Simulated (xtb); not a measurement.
**GFN2-xTB run of CH9BSi2 (SMILES B[SiH](C)[SiH3])**

Aim: a structure relaxation of CH9BSi2. 

The results are computed with xtb 6.7.1.

2 further runs of the same task are left out: 2 set aside as unsound or not needed.

## Step 1: The system as given

CH9BSi2: 13 atoms, total charge 0, spin state singlet. SMILES: `B[SiH](C)[SiH3]`. All atoms were displaced at random from a relaxed shape. The run starts from this shape.

Bond lengths: B1–Si2 1.998 Å, Si2–C3 1.799 Å, Si2–Si4 2.447 Å, B1–H5 1.363 Å, B1–H6 1.240 Å, Si2–H7 1.471 Å, C3–H8 1.146 Å, C3–H9 1.173 Å, C3–H10 1.108 Å, Si4–H11 1.627 Å, Si4–H12 1.514 Å, Si4–H13 1.364 Å. Some angles: B1–Si2–C3 111.8°, B1–Si2–Si4 101.9°, C3–Si2–Si4 99.7°, B1–Si2–H7 109.8°, C3–Si2–H7 117.3°, Si4–Si2–H7 114.9°, Si2–B1–H5 124.6°, Si2–B1–H6 130.1°, Si2–C3–H8 123.8°, Si2–C3–H9 113.8°.

## Step 2: A structure relaxation at GFN2-xTB

input.xyz

```xyz
13

B      1.534840     1.180240    -0.453630
Si    -0.118760     0.632580     0.525090
C      0.190710    -0.741140     1.645130
Si    -1.375560    -0.535720    -1.219850
H      1.640960     2.296390    -1.228800
H      2.407320     0.487340    -0.998640
H     -0.785890     1.820100     1.080500
H     -0.637360    -1.346420     2.155250
H      0.779200    -0.437910     2.613460
H      0.919750    -1.509230     1.318680
H     -1.690880     0.533360    -2.404980
H     -0.718640    -1.605830    -2.065700
H     -2.500880    -0.797050    -0.494910
```

The run is started by

```bash
xtb input.xyz --uhf 0 --opt lax > run.log
```

Output:

```text
* xtb version 6.7.1
[...]
          :  # basis functions                  37          :
[...]
          :  # electrons                        24          :
[...]
          :  Hamiltonian                  GFN2-xTB          :
[...]
          :  net charge                          0          :
          :  unpaired electrons                  0          :
[...]
   *** convergence criteria satisfied after 15 iterations ***
[...]
   *** GEOMETRY OPTIMIZATION CONVERGED AFTER 13 ITERATIONS ***
[...]
   *** convergence criteria satisfied after 3 iterations ***
[...]
         ::                     SUMMARY                     ::
         :::::::::::::::::::::::::::::::::::::::::::::::::::::
         :: total energy             -11.369413871915 Eh    ::
         :: gradient norm              0.001299430351 Eh/a0 ::
         :: HOMO-LUMO gap              2.010862982514 eV    ::
         ::.................................................::
         :: SCC energy               -11.505981284821 Eh    ::
         :: -> isotropic ES            0.033806582896 Eh    ::
         :: -> anisotropic ES          0.004795217436 Eh    ::
         :: -> anisotropic XC          0.004985476038 Eh    ::
         :: -> dispersion             -0.007941174741 Eh    ::
         :: repulsion energy           0.136567412906 Eh    ::
         :: add. restraining           0.000000000000 Eh    ::
         :: total charge               0.000000000000 e     ::
         :::::::::::::::::::::::::::::::::::::::::::::::::::::
[...]
        12        2.0000           -0.3518758              -9.5750 (HOMO)
        13                         -0.2779780              -7.5642 (LUMO)
[...]
     #   Z          covCN         q      C6AA      α(0)
     1   5 B        2.819     0.161    18.832     7.249
     2  14 Si       3.659     0.314   102.149    19.373
     3   6 C        3.647    -0.204    24.923     7.174
     4  14 Si       3.686     0.363   100.705    19.224
     5   1 H        0.939    -0.104     5.694     3.731
     6   1 H        0.938    -0.099     5.534     3.678
     7   1 H        0.912    -0.122     6.406     3.959
     8   1 H        0.925     0.017     2.782     2.608
     9   1 H        0.925     0.017     2.780     2.607
    10   1 H        0.925     0.013     2.836     2.633
    11   1 H        0.918    -0.128     6.663     4.037
    12   1 H        0.918    -0.121     6.343     3.939
    13   1 H        0.918    -0.107     5.822     3.774
[...]
molecular dipole:
                 x           y           z       tot (Debye)
 q only:       -0.030       0.125      -0.059
   full:        0.293       0.030       0.054       0.762
molecular quadrupole (traceless):
[...]
          | TOTAL ENERGY              -11.369413871915 Eh   |
          | GRADIENT NORM               0.001299430351 Eh/α |
          | HOMO-LUMO GAP               2.010862982514 eV   |
           -------------------------------------------------
[...]
```

Standard error:

```text
normal termination of xtb
```

It also wrote xtbopt.xyz:

```text
13
 energy: -11.369413871915 gnorm: 0.001299430351 xtb: 6.7.1
B            1.58984647517156        1.20333674554166       -0.56976936907283
Si          -0.00964089063095        0.57281379393824        0.33167402004014
C            0.31190454247869       -0.73902505799144        1.68971503735119
Si          -1.42988191251502       -0.42422744784335       -1.23918167102017
H            1.64544053573418        2.27511297319066       -1.03570013175613
H            2.50983454621837        0.50164782014334       -0.75772836154648
H           -0.81623068043352        1.61028858413595        1.02309551445391
H           -0.61195025269648       -1.14968422350723        2.08703183779879
H            0.86527894081453       -0.31808084848425        2.52497290643061
H            0.89676115392254       -1.56775347443437        1.29811476237749
H           -1.79666967963244        0.50004476304981       -2.31599575834135
H           -0.82069601737659       -1.58270974783881       -1.90022186301120
H           -2.68918676105505       -0.90505387990015       -0.66440692370409
```

It took 0.11 s on 1 thread of Intel Xeon Platinum 8488C (Sapphire Rapids), shared host.

Steps, from the record of the run:

```
step  energy from the first frame kept (eV)
   0                                 0.0000
   1                                -1.2346
   2                                -1.3513
   3                                -1.5394
   4                                -1.5464
   5                                -1.5608
   6                                -1.5637
   7                                -1.5658
   8                                -1.5667
   9                                -1.5674
  10                                -1.5681
  11                                -1.5679
  12                                -1.5684
```

After the run. Bond lengths: B1–Si2 1.941 Å, Si2–C3 1.915 Å, Si2–Si4 2.341 Å, B1–H5 1.170 Å, B1–H6 1.172 Å, Si2–H7 1.485 Å, C3–H8 1.086 Å, C3–H9 1.087 Å, C3–H10 1.087 Å, Si4–H11 1.466 Å, Si4–H12 1.466 Å, Si4–H13 1.465 Å. Some angles: B1–Si2–C3 114.4°, B1–Si2–Si4 109.1°, C3–Si2–Si4 106.6°, B1–Si2–H7 115.9°, C3–Si2–H7 103.9°, Si4–Si2–H7 106.3°, Si2–B1–H5 121.4°, Si2–B1–H6 121.8°, Si2–C3–H8 112.1°, Si2–C3–H9 111.4°.

## Step 3: What came out

At GFN2-xTB:

| quantity | value |
| --- | --- |
| total energy at the end | -11.36941 Eh |
| dipole moment | 0.76 D |
| HOMO energy | -9.57 eV |
| LUMO energy | -7.56 eV |
| HOMO–LUMO gap | 2.01 eV |
| dispersion energy | -20.85 kJ/mol |
| mean polarisability (D4 model) | 84.0 bohr³ |

What this shows: At the final geometry: Bond lengths: B1–Si2 1.941 Å, Si2–C3 1.915 Å, Si2–Si4 2.341 Å, B1–H5 1.170 Å, B1–H6 1.172 Å, Si2–H7 1.485 Å, C3–H8 1.086 Å, C3–H9 1.087 Å, C3–H10 1.087 Å, Si4–H11 1.466 Å, Si4–H12 1.466 Å, Si4–H13 1.465 Å. Some angles: B1–Si2–C3 114.4°, B1–Si2–Si4 109.1°, C3–Si2–Si4 106.6°, B1–Si2–H7 115.9°, C3–Si2–H7 103.9°, Si4–Si2–H7 106.3°, Si2–B1–H5 121.4°, Si2–B1–H6 121.8°, Si2–C3–H8 112.1°, Si2–C3–H9 111.4°. The optimisation took 13 steps and changed the energy by -1.568 eV. Mulliken charges run from -0.20 on C3 to +0.36 on Si4.
